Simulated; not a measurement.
**Al3Cu2: substituted relatives**

The task here is to estimate one member of a computed series from the others.

Program: an electronic-structure code. Level of theory: DFT r2SCAN, scalar-relativistic, plane waves, PAW. These are calculated values, not measurements.

## The structure to begin with

Symmetry: P-3m1, No. 164, trigonal system. The conventional cell has a = 4.102 Å, b = 4.102 Å, c = 4.990 Å, α = 90.00°, β = 90.00°, γ = 120.00°. Al (site symmetry -3m) is surrounded by 6 Cu at 2.50 Å. Al (site symmetry 3m) is surrounded by 5 Cu at 2.45 to 2.55 Å and 3 Al at 2.80 Å. Cu (site symmetry 3m) is surrounded by 8 Al at 2.45 to 2.55 Å.

Coordinates:

```cif
data_structure
_symmetry_space_group_name_H-M 'P 1'
_symmetry_Int_Tables_number 1
_cell_length_a 4.1018
_cell_length_b 4.1018
_cell_length_c 4.9899
_cell_angle_alpha 90.000
_cell_angle_beta 90.000
_cell_angle_gamma 120.000
_cell_volume 72.71
loop_
_atom_site_label
_atom_site_type_symbol
_atom_site_fract_x
_atom_site_fract_y
_atom_site_fract_z
_atom_site_occupancy
Al1 Al 0.00000 0.00000 0.00000 1
Al2 Al 0.33333 0.66667 0.35017 1
Al3 Al 0.66667 0.33333 0.64983 1
Cu1 Cu 0.33333 0.66667 0.84017 1
Cu2 Cu 0.66667 0.33333 0.15983 1
```

It goes back to an entry of the Materials Project, which need not be the stable form.

This cell was relaxed beforehand with the same method: volume 14.54 Å³/atom, gap on the mesh none (metal).

The first run:

File input.yaml:

```yaml
crystal:
  lattice:
    - [4.0668654504, 0.0, 0.0]
    - [-2.0334327252, 3.5220087938, 0.0]
    - [0.0, 0.0, 4.947349117]
  atoms:
    - { symbol: Al, position: [0.0, 0.0, 0.0] }
    - { symbol: Al, position: [0.3333333333, 0.6666666667, 0.3501725384] }
    - { symbol: Al, position: [0.6666666667, 0.3333333333, 0.6498274616] }
    - { symbol: Li, position: [0.3333333333, 0.6666666667, 0.8401683188] }
    - { symbol: Li, position: [0.6666666667, 0.3333333333, 0.1598316812] }
basis:
  ecutwfc: 500
kpoints:
  mp_grid: { grid: [6, 6, 4] }
hamiltonian:
  xc: r2scan
scf:
  occupations: { method: gaussian, width: 0.1 }
output:
  forces: true
  stress: true
  eigenvalues: true
```

The run is started by

```
$ dft run input.yaml --threads 1 --pin off --max-ram 2560MiB --backend cpu --events-out ev --progress --plain --runs-dir out
```

Steps of the session up to this table: A first look at the start (Li2Al3); A loose first relaxation (Li2Al3); Full relaxation (Li2Al3).

One table of the session follows, with a row left open; its other results are not shown here.

Lengths are those of the vectors of the cell that was run:

```
   swap  volume (Å³/atom)  a (Å)  b (Å)  c (Å)
   none             14.54  4.102  4.102  4.990
Cu → Sn             22.56  4.491  4.491  6.457
Al → Sc             19.49  4.488  4.488  5.586
Cu → Ag             17.64  4.355  4.355  5.370
Cu → Li                 ?      ?      ?      ?
```

Q: Estimate the row for Cu → Li from the others.

**Answer.** volume (Å³/atom): 16.61; a (Å): 4.289; b (Å): 4.289; c (Å): 5.212. In the column «volume (Å³/atom)» it lies between none (14.54) and Cu → Ag (17.64).

Lengths are those of the computed cell. Rows of earlier swaps come from the sessions before.

Wall-clock times with 5 atoms in the input: r2SCAN single point, 7 s; r2SCAN cell relaxation (6 runs), 47 s to 11 min each. They ran on one thread of Arm Neoverse V1 or Intel Xeon at 2.5 GHz (Skylake/Cascade Lake). This isn't a like-for-like benchmark. The hosts were shared, so the times are rough. The program was a development build.
